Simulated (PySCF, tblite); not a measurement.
# C3H9NSeSi: geometry, infrared bands and NMR shifts

What infrared bands and NMR shifts should C3H9NSeSi (`C=C[Se][SiH2]NC`) show?

Programs: tblite 0.8.0 and PySCF 2.14.0, with density-fitted response routines of our own. Each step states its level of theory. These are calculated values for one molecule in the gas phase, unless marked as measured. Atoms count from 0, in the outputs and in this text.

## Step 1: The molecule as given

15 atoms, charge 0, multiplicity 1; geometry from: force field or distance geometry start.

Bonds of the start (Å): C0–C1 1.32, C1–Se2 1.92, Se2–Si3 2.30, Si3–N4 1.78, N4–C5 1.46, C0–H6 1.09, C0–H7 1.08, C1–H8 1.09, Si3–H9 1.47, Si3–H10 1.48, N4–H11 1.05, C5–H12 1.12, C5–H13 1.11, C5–H14 1.11.

## Step 2: Geometry optimisation with GFN2-xTB

What the job is given:

```
{"job": {"kind": "relax", "xc": "GFN2-xTB", "basis": "xTB"}, "charge": 0, "multiplicity": 1}
C      2.112900     1.171300     0.233100
C      2.172900    -0.120100     0.512000
Se     0.927000    -0.937800     1.729600
Si    -0.443500    -1.502400    -0.023900
N     -0.951900    -0.038300    -0.906300
C     -1.852600     0.764000    -0.087000
H      1.329200     1.797000     0.667800
H      2.827600     1.627400    -0.441300
H      2.963400    -0.738700     0.081400
H      0.290300    -2.401300    -0.919700
H     -1.630000    -2.219000     0.493400
H     -1.498600    -0.366600    -1.742900
H     -1.327100     1.118200     0.839300
H     -2.750900     0.185500     0.196600
H     -2.173300     1.668900    -0.653900
```

Started as:

```console
OMP_NUM_THREADS=1 python probes_run.py task.json out
```

One launch serves the whole session: the jobs run in the order shown.

Standard output:

```text
step      E/eV     max force
  0    -512.21395    1.656
  1    -512.29964    0.971
  2    -512.34612    0.626
  3    -512.36980    0.445
  4    -512.39250    0.492
  5    -512.41458    0.509
  6    -512.44315    0.489
  7    -512.46519    0.411
  8    -512.47958    0.258
  9    -512.48901    0.238
 10    -512.49523    0.221
 11    -512.50100    0.216
 12    -512.50753    0.247
 13    -512.51432    0.203
 14    -512.51920    0.128
 15    -512.52206    0.149
 16    -512.52411    0.152
 17    -512.52621    0.206
 18    -512.52842    0.129
 19    -512.53075    0.109
 20    -512.53272    0.138
 21    -512.53471    0.140
 22    -512.53673    0.140
 23    -512.53872    0.109
 24    -512.54045    0.113
 25    -512.54185    0.111
 26    -512.54322    0.103
 27    -512.54506    0.131
 28    -512.54753    0.120
 29    -512.55014    0.119
 30    -512.55222    0.111
 31    -512.55405    0.109
 32    -512.55637    0.149
 33    -512.55921    0.143
 34    -512.56188    0.119
 35    -512.56398    0.106
 36    -512.56590    0.097
 37    -512.56782    0.093
 38    -512.56906    0.106
 39    -512.57002    0.096
 40    -512.57065    0.047
 41    -512.57113    0.039
 42    -512.57140    0.041
 43    -512.57173    0.054
 44    -512.57192    0.046
 45    -512.57210    0.040
 46    -512.57229    0.035
 47    -512.57253    0.041
 48    -512.57280    0.042
 49    -512.57308    0.048
 50    -512.57331    0.040
 51    -512.57343    0.031
 52    -512.57351    0.029
 53    -512.57361    0.030
 54    -512.57380    0.048
 55    -512.57412    0.059
 56    -512.57454    0.048
 57    -512.57492    0.054
 58    -512.57522    0.049
 59    -512.57545    0.039
 60    -512.57568    0.038
 61    -512.57587    0.035
 62    -512.57600    0.030
 63    -512.57612    0.027
 64    -512.57632    0.045
 65    -512.57666    0.059
 66    -512.57711    0.052
 67    -512.57761    0.064
 68    -512.57819    0.065
 69    -512.57904    0.089
 70    -512.58053    0.137
 71    -512.58253    0.149
 72    -512.58431    0.118
 73    -512.58229    0.317
 74    -512.58694    0.152
 75    -512.58822    0.093
 76    -512.59012    0.077
 77    -512.59363    0.371
 78    -512.59709    0.077
 79    -512.59905    0.065
 80    -512.59828    0.352
 81    -512.60150    0.085
 82    -512.60244    0.084
 83    -512.60467    0.155
 84    -512.60558    0.072
 85    -512.60658    0.070
 86    -512.60846    0.076
 87    -512.61041    0.124
 88    -512.61203    0.124
 89    -512.61338    0.143
 90    -512.61569    0.121
 91    -512.61700    0.150
 92    -512.61813    0.093
 93    -512.61946    0.117
 94    -512.62086    0.147
 95    -512.62288    0.110
 96    -512.62429    0.130
 97    -512.62547    0.114
 98    -512.62646    0.156
 99    -512.62812    0.119
100    -512.63121    0.118
101    -512.63214    0.189
102    -512.63252    0.158
103    -512.63392    0.059
104    -512.63429    0.073
105    -512.63470    0.061
106    -512.63510    0.038
107    -512.63531    0.047
108    -512.63562    0.054
109    -512.63597    0.055
110    -512.63621    0.044
111    -512.63639    0.041
112    -512.63655    0.029
113    -512.63666    0.023
114    -512.63673    0.025
115    -512.63680    0.024
116    -512.63686    0.019
117    -512.63691    0.021
118    -512.63696    0.019
119    -512.63702    0.021
120    -512.63710    0.025
121    -512.63717    0.018
122    -512.63722    0.021
123    -512.63729    0.022
124    -512.63738    0.029
125    -512.63754    0.031
126    -512.63771    0.027
127    -512.63787    0.034
128    -512.63799    0.046
129    -512.63820    0.038
130    -512.63866    0.047
131    -512.63898    0.053
132    -512.63929    0.072
133    -512.63945    0.044
134    -512.63962    0.052
135    -512.63980    0.028
136    -512.63998    0.023
137    -512.64017    0.029
138    -512.64026    0.025
139    -512.64035    0.025
140    -512.64044    0.028
141    -512.64056    0.032
142    -512.64062    0.024
143    -512.64068    0.023
144    -512.64071    0.016
145    -512.64074    0.015
146    -512.64077    0.012
147    -512.64080    0.014
148    -512.64084    0.014
149    -512.64087    0.014
150    -512.64090    0.014
151    -512.64093    0.011
152    -512.64096    0.008
```

Along the way: (not every step is listed)

```csv
step,energy from step 0 (eV),largest force (eV/Å)
0,0.0000,1.6564
1,-0.0857,0.9715
2,-0.1322,0.6263
3,-0.1559,0.4449
4,-0.1786,0.4916
5,-0.2006,0.5092
6,-0.2292,0.4890
7,-0.2512,0.4110
8,-0.2656,0.2582
21,-0.3208,0.1404
34,-0.3479,0.1185
47,-0.3586,0.0415
60,-0.3617,0.0376
73,-0.3683,0.3174
86,-0.3945,0.0763
99,-0.4142,0.1192
112,-0.4226,0.0295
125,-0.4236,0.0314
138,-0.4263,0.0255
147,-0.4269,0.0137
148,-0.4269,0.0140
149,-0.4269,0.0136
150,-0.4270,0.0139
151,-0.4270,0.0108
152,-0.4270,0.0078
```

Close pairs (by a distance rule), those that changed most:

```csv
bond,before (Å),after (Å),change (Å)
Si3–N4,1.783,1.717,-0.067
N4–H11,1.052,1.009,-0.043
C5–H12,1.122,1.089,-0.033
C5–H14,1.115,1.092,-0.023
C1–Se2,1.924,1.906,-0.018
C0–H6,1.093,1.077,-0.016
Si3–H10,1.479,1.465,-0.014
N4–C5,1.458,1.446,-0.012
```

The next job starts from the end point, and lists it.

## Step 3: Vibrational analysis with GFN2-xTB

What the job is given:

```
{"job": {"kind": "ir", "xc": "GFN2-xTB", "basis": "xTB"}, "charge": 0, "multiplicity": 1}
C      2.558436     1.358195     0.652750
C      1.689545     0.423642     0.309982
Se     0.885405    -0.778684     1.551358
Si    -0.559675    -1.810193     0.101929
N     -1.279612    -0.584946    -0.860968
C     -1.786301     0.679170    -0.373582
H      2.871851     1.495985     1.674198
H      2.988270     2.017433    -0.083431
H      1.364616     0.276943    -0.710133
H      0.168592    -2.635304    -0.859128
H     -1.413275    -2.596931     0.995958
H     -1.769294    -0.887258    -1.689710
H     -1.199029     0.986625     0.490766
H     -2.837176     0.621048    -0.073716
H     -1.686767     1.442265    -1.148188
```

Standard output:

```text
mode    cm-1     km/mol
  1      26.9      0.60
  2      59.0      1.00
  3     101.6      0.68
  4     101.9      0.25
  5     149.5      0.95
  6     163.5      3.04
  7     296.9      2.36
  8     328.5      3.06
  9     368.8     34.09
 10     486.4    129.09
 11     498.5     23.07
 12     534.5      3.78
 13     558.9     14.17
 14     581.2     32.14
 15     697.4    320.16
 16     767.9    225.39
 17     813.0    226.97
 18     852.6     11.16
 19     979.7     29.30
 20     994.2      4.15
 21    1060.4     28.56
 22    1108.1      2.54
 23    1157.9     70.75
 24    1222.0     48.07
 25    1352.2     56.07
 26    1377.6      5.67
 27    1423.2      1.05
 28    1479.0      1.00
 29    1498.7      1.64
 30    1636.1     67.39
 31    2222.5    280.28
 32    2265.9    242.97
 33    2930.4     54.98
 34    2976.8     40.78
 35    3012.9     20.57
 36    3045.5     12.21
 37    3089.0     10.82
 38    3120.0     28.18
 39    3438.6      2.13
```

Which atoms move in the most intense modes:

```csv
cm⁻¹,km/mol,atoms
486,129.1,"H9 30 %, H10 28 %, H11 15 %, Si3 14 %"
697,320.2,"H10 51 %, H9 36 %"
768,225.4,"H9 47 %, H10 44 %"
813,227.0,"Si3 37 %, N4 28 %, C5 11 %"
1158,70.8,"N4 42 %, C5 34 %, H11 18 %"
1636,67.4,"C0 49 %, C1 43 %"
2222,280.3,H10 95 %
2266,243.0,H9 95 %
```

## Step 4: NMR shieldings: PBE0/pcSseg-1

The job, as its differences from that of step 3:

```diff
@@ -1,2 +1,2 @@
-{"job": {"kind": "ir", "xc": "GFN2-xTB", "basis": "xTB"}, "charge": 0, "multiplicity": 1}
+{"job": {"kind": "nmr", "xc": "PBE0", "basis": "pcSseg-1"}, "charge": 0, "multiplicity": 1}
 C      2.558436     1.358195     0.652750
```

With the program's defaults for keys left out, this is: GIAO PBE0/pcSseg-1 NMR shielding, non-relativistic, gas phase.

Standard output:

```text
coarse grid: 56656 points
cycle   1  E = -2864.5838548102  dE = -4.985e-01  |g| = 7.703e-01  |ddm| = 3.616e+00
cycle   2  E = -2864.5608940312  dE =  2.296e-02  |g| = 6.499e-01  |ddm| = 8.811e-01
cycle   3  E = -2864.6260916413  dE = -6.520e-02  |g| = 2.034e-01  |ddm| = 6.888e-01
cycle   4  E = -2864.6357619948  dE = -9.670e-03  |g| = 3.335e-02  |ddm| = 2.129e-01
cycle   5  E = -2864.6359541051  dE = -1.921e-04  |g| = 1.142e-02  |ddm| = 3.436e-02
cycle   6  E = -2864.6359867254  dE = -3.262e-05  |g| = 2.836e-03  |ddm| = 1.145e-02
cycle   7  E = -2864.6359884227  dE = -1.697e-06  |g| = 1.270e-03  |ddm| = 3.186e-03
final grid: 117968 points
cycle   8  E = -2864.6359754484  dE =  5.715e-07  |g| = 2.001e-03  |ddm| = 3.046e-03
cycle   9  E = -2864.6359735543  dE =  1.894e-06  |g| = 3.372e-03  |ddm| = 4.338e-03
cycle  10  E = -2864.6359764542  dE = -2.900e-06  |g| = 2.577e-04  |ddm| = 2.712e-03
cycle  11  E = -2864.6359764708  dE = -1.658e-08  |g| = 1.734e-05  |ddm| = 2.178e-04
cycle  12  E = -2864.6359764709  dE = -7.594e-11  |g| = 5.237e-06  |ddm| = 2.041e-05
converged SCF energy = -2864.6359764709

GIAO shielding tensors (ppm)
atom      isotropic    diamagn.    paramagn.     s11        s22        s33       span
  0 C       62.120     252.452    -190.333    -56.555     83.033    159.881    216.436
  1 C       46.696     258.270    -211.574    -62.907     47.382    155.611    218.518
  2 Se    1857.396    3002.274   -1144.878   1317.794   1722.577   2531.819   1214.025
  3 Si     369.465     879.165    -509.699    306.342    369.545    432.509    126.166
  4 N      250.949     321.611     -70.662    210.092    248.002    294.754     84.661
  5 C      157.349     244.869     -87.520    133.711    152.119    186.217     52.506
  6 H       25.934      30.404      -4.470     22.097     24.000     31.705      9.608
  7 H       25.764      29.722      -3.958     21.690     24.452     31.149      9.460
  8 H       24.839      33.811      -8.972     20.541     23.514     30.461      9.921
  9 H       26.154      28.763      -2.609     21.785     24.550     32.126     10.340
 10 H       26.176      28.171      -1.995     21.593     24.197     32.738     11.144
 11 H       31.700      31.453       0.247     21.778     29.584     43.738     21.959
 12 H       28.399      30.955      -2.556     22.600     31.236     31.360      8.760
 13 H       29.131      28.297       0.833     23.769     26.604     37.019     13.250
 14 H       29.073      29.863      -0.790     24.559     26.320     36.340     11.781
```

Run time: 57 s. Hardware: 1 thread of Arm Neoverse N1, shared host; peak memory 0.96 GiB.

The references, computed at this level on geometries of the same kind, shield at (ppm): 1H TMS 31.72, 13C TMS 186.9, 29Si TMS 349.2, 15N NH3 267.7, 77Se Me2Se 1758. Their shielding less the atom's gives the shift. The references are single molecules in the gas phase, so shifts against H2O, NH3, PH3, H3PO4 or CFCl3 are not on the usual liquid scales and can be off by tens of ppm. Atoms listed in one row are averaged.

```csv
atoms,environment,σ (ppm),δ (ppm)
C1,alkene CH,46.7,140.2
C0,terminal =CH2 carbon,62.1,124.8
C5,methyl carbon bonded to N,157.3,29.6
H8,hydrogen on an alkene CH,24.84,6.88
H7,hydrogen on a terminal =CH2 carbon,25.76,5.95
H6,hydrogen on a terminal =CH2 carbon,25.93,5.78
"H9, H10","hydrogen on a silicon bonded to N, Se",26.16,5.55
"H12, H13, H14",hydrogen on a methyl carbon bonded to N,28.87,2.85
H11,"hydrogen on a nitrogen bonded to C, Si",31.70,0.02
Se2,"selenium bonded to C, Si",1857,-99
Si3,"silicon bonded to N, Se, 2 H",369.5,-20.3
N4,"nitrogen bonded to C, Si, H",250.9,16.8
```

Charges from the same density, by scheme (e):

```csv
atoms,Mulliken,IAO,Hirshfeld,ESP fit
C0,-0.12,-0.33,-0.12,-0.48
C1,-0.31,-0.27,-0.07,-0.07
Se2,-0.31,-0.06,-0.03,-0.18
Si3,0.76,0.77,0.33,0.39
N4,-0.70,-0.68,-0.24,-0.56
C5,-0.10,-0.30,-0.07,-0.11
```

Mayer bond orders: C0–C1 1.92, C1–Se2 1.04, Se2–Si3 0.92, Si3–N4 1.01, N4–C5 0.95.

Orbitals, density, ELF and potential are computed afterwards from the orbital file.

Frontier orbitals at PBE0/pcSseg-1, with the share of their density that lies nearest to each atom:

```csv
orbital,energy (eV),lies on
HOMO,-6.28,Se2 59 %; C0 18 %; C1 7 %
LUMO,0.08,"C0, C1 about 27 % each; H6, H7, H8 about 8 % each; Se2 8 %"
```

ELF in a plane through or near 5 of the atoms.

Ten even steps from ' ' (0.00) to '@' (1.00):
```
                                                        
                                                        
                                                        
                                                        
                                    --++--              
                          ..--....==@@@@@@==            
              ......      %%@@@@++##@@@@@@%%            
            ..::--::      ##@@@@%%##@@@@@@##            
        ==%%##++--::..    ..%%@@**--====..              
      ::%%@@@@%%::....::::..  ..                        
      --@@@@@@%%....--**####==..                        
      ..%%@@@@--  ..++::..++##==::......                
          ::      ==--**--::##++==%%@@@@##--            
                ::****--++::**==**@@@@@@@@%%..          
                --##%%%%####--..**@@@@@@@@%%..          
                --**%%%%%%**..  --@@@@@@@@++            
                  --++**++--      --****--              
                      ....                              
                                                        
                                                        
```
The map spans 12.3 Å across and 9.7 Å up, centred on the molecule. Atoms in the plane (x, y in Å): Se2 (-0.8, -1.4), H6 (-3.5, -0.1), H10 (2.1, -2.0), H12 (0.5, 1.2), H13 (2.2, 1.6).

log10 of the density (e/Å³) in the same plane.

Ten even steps from ' ' (-4.0) to '@' (2.3):
```
                                                        
                                                        
                                ....                    
                            ....::::::....              
                        ..::::------------::..          
          ..............::::--============--..          
        ..::::::::::::::--==++++++++**++==--::          
      ..::------------::--==**********++==--::          
    ..::--============----==++++++++++==--::..          
    ..--==++++++======================----::..          
    ..--==++**++====++++++++==========--::::..          
    ..::--==++====++++******++++========--::..          
      ..::------==++**%%@@##++++++++++++==--::          
        ..::::--==++**##%%**++++++****++==--::..        
          ....::--==++++**++====++++**++==--::..        
            ..::--====++++==========++==----::          
              ..::------------::--------::::..          
                ....::::::::::::::::::::....            
                      ......      ....                  
                                                        
```
The map spans 12.3 Å across and 9.7 Å up, centred on the molecule. Atoms in the plane (x, y in Å): Se2 (-0.8, -1.4), H6 (-3.5, -0.1), H10 (2.1, -2.0), H12 (0.5, 1.2), H13 (2.2, 1.6).

On the surface of density 0.002 e/bohr³ the electrostatic potential runs from -0.85 V near Se2 to 1.61 V near H11.

## Step 5: Summary of results

```
                                                              quantity                                   value
                             strongest single infrared mode (GFN2-xTB)                    697 cm⁻¹, 320 km/mol
                                          zero-point energy (GFN2-xTB)                           69.7 kcal/mol
                                13C shifts against TMS (PBE0/pcSseg-1)                  140.2, 124.8, 29.6 ppm
1H shifts against TMS (PBE0/pcSseg-1, means over atoms taken as alike)  6.88, 5.95, 5.78, 5.55, 2.85, 0.02 ppm
                             77Se shifts against Me2Se (PBE0/pcSseg-1)                                 -99 ppm
                               29Si shifts against TMS (PBE0/pcSseg-1)                               -20.3 ppm
                                15N shifts against NH3 (PBE0/pcSseg-1)                                16.8 ppm
                                 surface potential, least and greatest                      -0.85 V and 1.61 V
```

In words: The optimisation took 152 steps and gained 0.427 eV; among the close pairs (by a distance rule), Si3–N4 changed most, from 1.783 to 1.717 Å. All 39 modes are real, so the xTB geometry is a minimum. The strongest single mode, at 697 cm⁻¹, moves mainly H10 and H9. GFN2-xTB is a fitted tight-binding method: band positions and strengths are rough. Its intensities can rank the bands wrongly. At PBE0/pcSseg-1: The widest tensor belongs to Se2: span 1214 ppm, with a paramagnetic part of -1145 ppm. Spin-orbit coupling is left out, which matters for shieldings and couplings at and beside the heavy atoms.
